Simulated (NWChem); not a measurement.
```json
[
 {"": "A", "SMILES": "[O]=[W]([OH])([OH])=[S]", "formula": "WH2SO3", "geometry optimised at": "PBE0/def2-SVP"},
 {"": "B", "SMILES": "[NH2][Ta]([NH2])(=[O])[F]", "formula": "TaN2H4OF", "geometry optimised at": "PBE0/def2-SVP"},
 {"": "C", "SMILES": "C1CCCC=C1", "formula": "C6H10", "geometry optimised at": "PBE0/def2-SVP"},
 {"": "D", "SMILES": "c1cc(ccc1)C#C", "formula": "C8H6", "geometry optimised at": "PBE0/def2-SVP"}
]
```

Q: Rank by dipole moment, lowest first, as NWChem gives it at B3LYP/def2-SVP; def2 core potentials past Kr. Flexible species stand in one conformer each, which need not be the lowest.

A: C (0.27 D), D (0.65 D), A (3.00 D), B (4.40 D)
